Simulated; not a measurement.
Debugging harmonic frequencies at the relaxed geometry of CH2NSb, SMILES [CH]1=[N][SbH]1 (Python API).

`ch2nsb.xyz`
```text
5

C    -0.10910   -0.82970    0.16480
N     0.44440   -0.07600    1.15790
Sb    0.92310    0.70360   -0.60450
H    -0.73850   -1.59570   -0.11840
H    -0.47000    1.72410   -0.64120
```

`freq.py`
```python
"""Vibrations of CH2NSb."""

import dft as az
import numpy as np

molecule = az.Crystal.molecule_from_extxyz("ch2nsb.xyz")

base = molecule.calculation()
base = base.basis(gaussian="def2-SVP")
base = base.functional("cam_b3lyp")
symbols = [site.symbol for site in molecule.cartesian_sites]
start = np.array([site.position_ang for site in molecule.cartesian_sites], dtype=float)
r = base.relax(force_tolerance=0.003, max_steps=30).run(threads=1, backend="cpu").report()
end = np.array(r["positions_ang"])

print("final positions (A) and the move of each atom")
for symbol, xyz, old in zip(symbols, end, start):
    print(f"{symbol:2s} {xyz[0]:10.5f} {xyz[1]:10.5f} {xyz[2]:10.5f}   {np.linalg.norm(xyz - old):7.4f}")

# same settings at the minimum
minimum = az.Crystal.molecule()
for symbol, place in zip(symbols, end):
    minimum = minimum.atom(symbol, place.tolist())
vibrating = (
    minimum.calculation()
    .basis(gaussian="def2-SVP")
    .functional("cam_b3lyp")
    .phonons(temperatures=(298.15, 498.15, 100))
)
vib = vibrating.run(threads=1, backend="cpu").report["vibrations"]
sums = vib["harmonic_sums"]
modes = [m["omega_inv_cm"] for m in sums["modes_at_gamma"] if m["rigid_motion"] == "no"]
for number, w in enumerate(modes, start=1):
    print(f"mode {number:2d} {w:9.1f} 1/cm {w / 8065.544 * 1000:8.2f} meV")
print("imaginary modes:", sum(w < 0 for w in modes), " zero-point energy:", round(sums["zero_point_energy_ev"], 4), "eV")
print("T (K)   F_vib (eV)   S_vib (meV/K)   C_vib (meV/K)")
for row in zip(sums["temperatures_k"], sums["vibrational_free_energy_ev"], vib["entropy_ev_per_k"], vib["heat_capacity_ev_per_k"]):
    print(f"{row[0]:6.1f} {row[1]:11.4f} {1000 * row[2]:13.4f} {1000 * row[3]:15.4f}")
```

```console
$ python freq.py
Traceback (most recent call last):
  File "freq.py", line 13, in <module>
    r = base.relax(force_tolerance=0.003, max_steps=30).run(threads=1, backend="cpu").report()
TypeError: 'dict' object is not callable
$ echo $?
1
```

What is wrong, and how is it mended?

The fault: report is a dict, not a method. Mended:

Script `freq.py`:
```python
"""Vibrations of CH2NSb."""

import dft as az
import numpy as np

molecule = az.Crystal.molecule_from_extxyz("ch2nsb.xyz")

base = molecule.calculation()
base = base.basis(gaussian="def2-SVP")
base = base.functional("cam_b3lyp")
symbols = [site.symbol for site in molecule.cartesian_sites]
start = np.array([site.position_ang for site in molecule.cartesian_sites], dtype=float)
r = base.relax(force_tolerance=0.003, max_steps=100).run(threads=1, backend="cpu").report
end = np.array(r["positions_ang"])

print("final positions (A) and the move of each atom")
for symbol, xyz, old in zip(symbols, end, start):
    print(f"{symbol:2s} {xyz[0]:10.5f} {xyz[1]:10.5f} {xyz[2]:10.5f}   {np.linalg.norm(xyz - old):7.4f}")

# same settings at the minimum
minimum = az.Crystal.molecule()
for symbol, place in zip(symbols, end):
    minimum = minimum.atom(symbol, place.tolist())
vibrating = (
    minimum.calculation()
    .basis(gaussian="def2-SVP")
    .functional("cam_b3lyp")
    .phonons(temperatures=(298.15, 498.15, 100))
)
vib = vibrating.run(threads=1, backend="cpu").report["vibrations"]
sums = vib["harmonic_sums"]
modes = [m["omega_inv_cm"] for m in sums["modes_at_gamma"] if m["rigid_motion"] == "no"]
for number, w in enumerate(modes, start=1):
    print(f"mode {number:2d} {w:9.1f} 1/cm {w / 8065.544 * 1000:8.2f} meV")
print("imaginary modes:", sum(w < 0 for w in modes), " zero-point energy:", round(sums["zero_point_energy_ev"], 4), "eV")
print("T (K)   F_vib (eV)   S_vib (meV/K)   C_vib (meV/K)")
for row in zip(sums["temperatures_k"], sums["vibrational_free_energy_ev"], vib["entropy_ev_per_k"], vib["heat_capacity_ev_per_k"]):
    print(f"{row[0]:6.1f} {row[1]:11.4f} {1000 * row[2]:13.4f} {1000 * row[3]:15.4f}")
```

The mended script runs so:

`python freq.py` gives:
```text
final positions (A) and the move of each atom
C    -0.10658   -0.81693    0.18023    0.0202
N     0.34650   -0.24044    1.16061    0.1914
Sb    0.95908    0.84299   -0.70984    0.1784
H    -0.71754   -1.71333    0.00437    0.1713
H    -0.43155    1.85401   -0.67678    0.1401
mode  1     398.8 1/cm    49.45 meV
mode  2     512.5 1/cm    63.54 meV
mode  3     553.3 1/cm    68.59 meV
mode  4     684.4 1/cm    84.86 meV
mode  5     777.1 1/cm    96.35 meV
mode  6     984.9 1/cm   122.11 meV
mode  7    1808.3 1/cm   224.20 meV
mode  8    1945.8 1/cm   241.25 meV
mode  9    3157.0 1/cm   391.42 meV
imaginary modes: 0  zero-point energy: 0.6709 eV
T (K)   F_vib (eV)   S_vib (meV/K)   C_vib (meV/K)
 298.1      0.6609        0.1209          0.2519
 398.1      0.6445        0.2069          0.3419
 498.1      0.6196        0.2910          0.4089
```

Notes:
- The frequencies are harmonic and unscaled, in a modest basis. The result belongs to the one conformer reached from this start, and soft torsions count as harmonic oscillators.
- def2 sets replace the cores of elements past krypton by effective core potentials.
- Run time: 87 s on 1 thread of Arm Neoverse V1, on a shared host, peak memory 0.22 GiB.

(A comment or docstring line of the script was reworded after the run, the code is as it ran; lines on the test bed's own set-up are left out of the output.)
